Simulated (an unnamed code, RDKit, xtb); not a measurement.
# C4H7NOSe: ranking a sample of isomers, part 2 of 2

A sample of isomers of C4H7NOSe is drawn. Aim: find which of them has the lowest free energy at 298.15 K, then its properties. The sample is small against all isomers, and the most stable one of this formula need not be in it.

xtb, the unnamed code and PySCF; isolated molecules.

### Step 10. c126b at MP2/def2-TZVPP

input.yaml

```yaml
crystal:
  periodic: [false, false, false]
  atoms:
    - {symbol: C, position_ang: [-0.057645, 1.289804, -0.564656]}
    - {symbol: C, position_ang: [0.182511, 0.060986, 0.298538]}
    - {symbol: C, position_ang: [-2.734556, 0.374300, 0.674736]}
    - {symbol: C, position_ang: [-2.390720, 0.432165, -0.814992]}
    - {symbol: N, position_ang: [-1.314033, 1.360889, -1.108796]}
    - {symbol: O, position_ang: [0.796169, 2.132186, -0.767158]}
    - {symbol: Se, position_ang: [-1.150531, -0.129287, 1.761855]}
    - {symbol: H, position_ang: [0.170861, -0.854245, -0.312641]}
    - {symbol: H, position_ang: [1.164053, 0.163201, 0.775566]}
    - {symbol: H, position_ang: [-3.516458, -0.376930, 0.859151]}
    - {symbol: H, position_ang: [-3.090286, 1.354204, 1.025098]}
    - {symbol: H, position_ang: [-2.142043, -0.582788, -1.174189]}
    - {symbol: H, position_ang: [-3.277628, 0.752260, -1.384232]}
    - {symbol: H, position_ang: [-1.501926, 2.196121, -1.653308]}
basis:
  gaussian:
    orbitals: def2-TZVPP
correlation:
  method: mp2
  frozen_orbitals: {O: 1, Se: 9, C: 1, "N": 1, H: 0}
```

Started as:

```bash
$ dft run input.yaml --threads 4 --pin off --max-ram 7830MiB --events-out events.jsonl --progress --plain --runs-dir runs
```

Output:

```text
Warning: RAYON_NUM_THREADS=4 ignored (pool sized by the plan → 4); use --threads N
Functional definition: HF
  name "HF"
  exchange = exact_x
  correlation = 0
2043 factors; integrals over basis functions are off by at most 9.6e-4 eV
mean field evaluation 1: about -73052.4657 eV, gradient 4.5e1 eV
mean field evaluation 2: about -73052.8547 eV, gradient 4.5e1 eV
mean field evaluation 4: about -73057.6134 eV, gradient 6.2e0 eV
mean field evaluation 8: about -73057.7383 eV, gradient 5.9e-1 eV
mean field evaluation 16: about -73057.7409 eV, gradient 6.3e-6 eV
mean field -73057.74085686 eV, -2684.8224561744 hartree, gradient 6.3e-6 eV, S^2 0.000000; 0 other end points of the search recorded, 0 dependent functions left out
15 core orbitals not correlated: weight in the atoms' cores, before any rotation towards them, 1.000 or more for the frozen orbitals, at most 0.000 for the correlated occupied ones
reference -73057.74085686 eV, -2684.8224561744 hartree; 25, 25 occupied and 292, 292 virtual orbitals, 2043 factors
second order -37.27327116 eV of doubles, -0.00000000 eV of singles
Total energy: -73095.01412802 eV, -2686.1922236248 hartree
```

It took 10 s on 4 threads of Arm Neoverse V2, shared host; peak memory 1.3 GiB.

### Step 11. c068a at CCSD(T)/def2-SVP

input.yaml

```yaml
crystal:
  periodic: [false, false, false]
  atoms:
    - symbol: C
      position_ang: [-0.056541, 2.064060, 2.430998]
    - symbol: C
      position_ang: [-0.256982, 1.836838, 0.965478]
    - symbol: C
      position_ang: [0.405343, 0.857722, 0.330275]
    - symbol: C
      position_ang: [0.283461, 0.549328, -1.118721]
    - symbol: N
      position_ang: [-0.793852, 3.091898, 2.953197]
    - symbol: O
      position_ang: [0.698656, 1.391380, 3.113160]
    - symbol: Se
      position_ang: [1.994005, 0.843132, -2.103028]
    - symbol: H
      position_ang: [-0.698999, 3.295020, 3.940790]
    - symbol: H
      position_ang: [-1.417135, 3.657329, 2.393808]
    - symbol: H
      position_ang: [-0.956832, 2.482315, 0.421548]
    - symbol: H
      position_ang: [1.097068, 0.251583, 0.926350]
    - symbol: H
      position_ang: [0.093251, -0.522507, -1.285996]
    - symbol: H
      position_ang: [-0.510803, 1.126299, -1.611364]
    - symbol: H
      position_ang: [2.090569, 2.271693, -1.743902]
basis:
  gaussian: {orbitals: def2-SVP}
correlation: {method: ccsd_t, frozen_orbitals: {O: 1, Se: 9, C: 1, "N": 1, H: 0}}
```

Started as:

```bash
$ dft run input.yaml --threads 4 --pin off --max-ram 7830MiB --events-out events.jsonl --progress --plain --runs-dir runs
```

Output (excerpt; [...] marks lines left out):

```text
Warning: RAYON_NUM_THREADS=4 ignored (pool sized by the plan → 4); use --threads N
[... 2 set-up lines as earlier in the session ...]
[...]
1527 factors; integrals over basis functions are off by at most 1.2e-3 eV
[...]
mean field -73040.52414922 eV, -2684.1897538385 hartree, gradient 8.9e-6 eV, S^2 0.000000; 0 other end points of the search recorded, 0 dependent functions left out; unrestricted orbitals would lower it
15 core orbitals not correlated: weight in the atoms' cores, before any rotation towards them, 1.000 or more for the frozen orbitals, at most 0.000 for the correlated occupied ones
reference -73040.52414922 eV, -2684.1897538385 hartree; 25, 25 occupied and 111, 111 virtual orbitals, 1527 factors
second order -30.33129423 eV of doubles, -0.00000000 eV of singles
cycle   1  -30.60198959 eV  change   -2.7e-1 eV  update   1.4e-1
[...]
cycle  10  -31.62566586 eV  change   -2.9e-5 eV  update   2.3e-5
perturbative correction -1.08289990 eV, -0.0397958375 hartree
Total energy: -73073.23271499 eV, -2685.3917714597 hartree
```

It took 51 s on 4 threads of Arm Neoverse V2, shared host; peak memory 1.5 GiB.

For c068a, c598a the log finds that unrestricted Hartree-Fock orbitals lie lower, a sign to watch the closed-shell reference there.

### Step 12. Free energies and the winner

Energies in kcal/mol from c126b; G adds the thermal terms to the CCSD(T)/def2-SVP + MP2/def2-TZVPP - MP2/def2-SVP energy. The columns left of the relaxed level are at the tight-binding geometries.

| label | SMILES | spin | GFN2-xTB | HF/STO-3G | r2SCAN-D4/def2-SVP | B3LYP/def2-SVP | HF/def2-SVP | MP2/def2-SVP | CCSD(T)/def2-SVP + MP2/def2-TZVPP - MP2/def2-SVP | G | share at equilibrium | T1 |
| --- | --- | --- | --- | --- | --- | --- | --- | --- | --- | --- | --- | --- |
| c126b | O=C1C[Se]CCN1 | singlet | 0.0 | 0.0 | 0.0 | 0.0 | 0.0 | 0.0 | 0.0 | 0.0 | 99.9 % | 0.012 |
| c068a | NC(=O)/C=C/C[SeH] | singlet | 24.5 | 46.9 | 11.3 | 7.2 | 5.3 | 10.9 | 10.3 | 4.3 | 0.1 % | 0.013 |
| c598a | C=C([Se]C)C(N)=O | singlet | 28.3 | 43.7 | 14.2 | 11.1 | 11.0 | 13.2 | 10.4 | 5.8 | < 0.1 % | 0.014 |

Lowest found: c126b, `O=C1C[Se]CCN1`, a singlet. Bond lengths: C1–C2 1.521 Å, C3–C4 1.530 Å, C1–N5 1.371 Å, C4–N5 1.452 Å, C1–O6 1.216 Å, C2–Se7 1.989 Å, C3–Se7 1.986 Å, C2–H8 1.101 Å, C2–H9 1.096 Å, C3–H10 1.100 Å, C3–H11 1.100 Å, C4–H12 1.105 Å, C4–H13 1.101 Å, N5–H14 1.015 Å. Some angles: C1–C2–Se7 112.9°, C2–C1–N5 114.3°, C2–C1–O6 122.9°, N5–C1–O6 122.8°, C3–C4–N5 112.8°, C4–C3–Se7 111.3°, C1–N5–C4 124.5°, C2–Se7–C3 96.2°, C1–C2–H8 110.8°, C1–C2–H9 108.2°.

```xyz
14

C    -0.0576    1.2898   -0.5647
C     0.1825    0.0610    0.2985
C    -2.7346    0.3743    0.6747
C    -2.3907    0.4322   -0.8150
N    -1.3140    1.3609   -1.1088
O     0.7962    2.1322   -0.7672
Se   -1.1505   -0.1293    1.7619
H     0.1709   -0.8542   -0.3126
H     1.1641    0.1632    0.7756
H    -3.5165   -0.3769    0.8592
H    -3.0903    1.3542    1.0251
H    -2.1420   -0.5828   -1.1742
H    -3.2776    0.7523   -1.3842
H    -1.5019    2.1961   -1.6533
```

### Step 13. Summary of results

What follows sums up all 2 parts.

| quantity | value |
| --- | --- |
| lowest structure found | O=C1C[Se]CCN1, singlet |
| next finalist | NC(=O)/C=C/C[SeH], singlet, 4.3 kcal/mol higher in G |
| share at equilibrium, among the finalists | 99.9 % |
| funnel | 29 starts, 27 minima at GFN2-xTB, 12 screening runs, 5 relaxed, 3 ranked |

**Reading.** `O=C1C[Se]CCN1` comes out lowest. The margin of 4.3 kcal/mol over the next finalist is beyond the usual error of the last level; it says nothing of structures that weren't ranked. GFN2-xTB, HF/STO-3G, r2SCAN-D4/def2-SVP, B3LYP/def2-SVP, HF/def2-SVP and MP2/def2-SVP already put its bonding pattern lowest among the structures in one piece. 3 minima inside the window were never screened. Lowest found is not proven lowest: the search is finite, and each finalist counts with one conformer. Only 9 drawn patterns were tried, so whole families of isomers are missing, and the result ranks this sample alone.
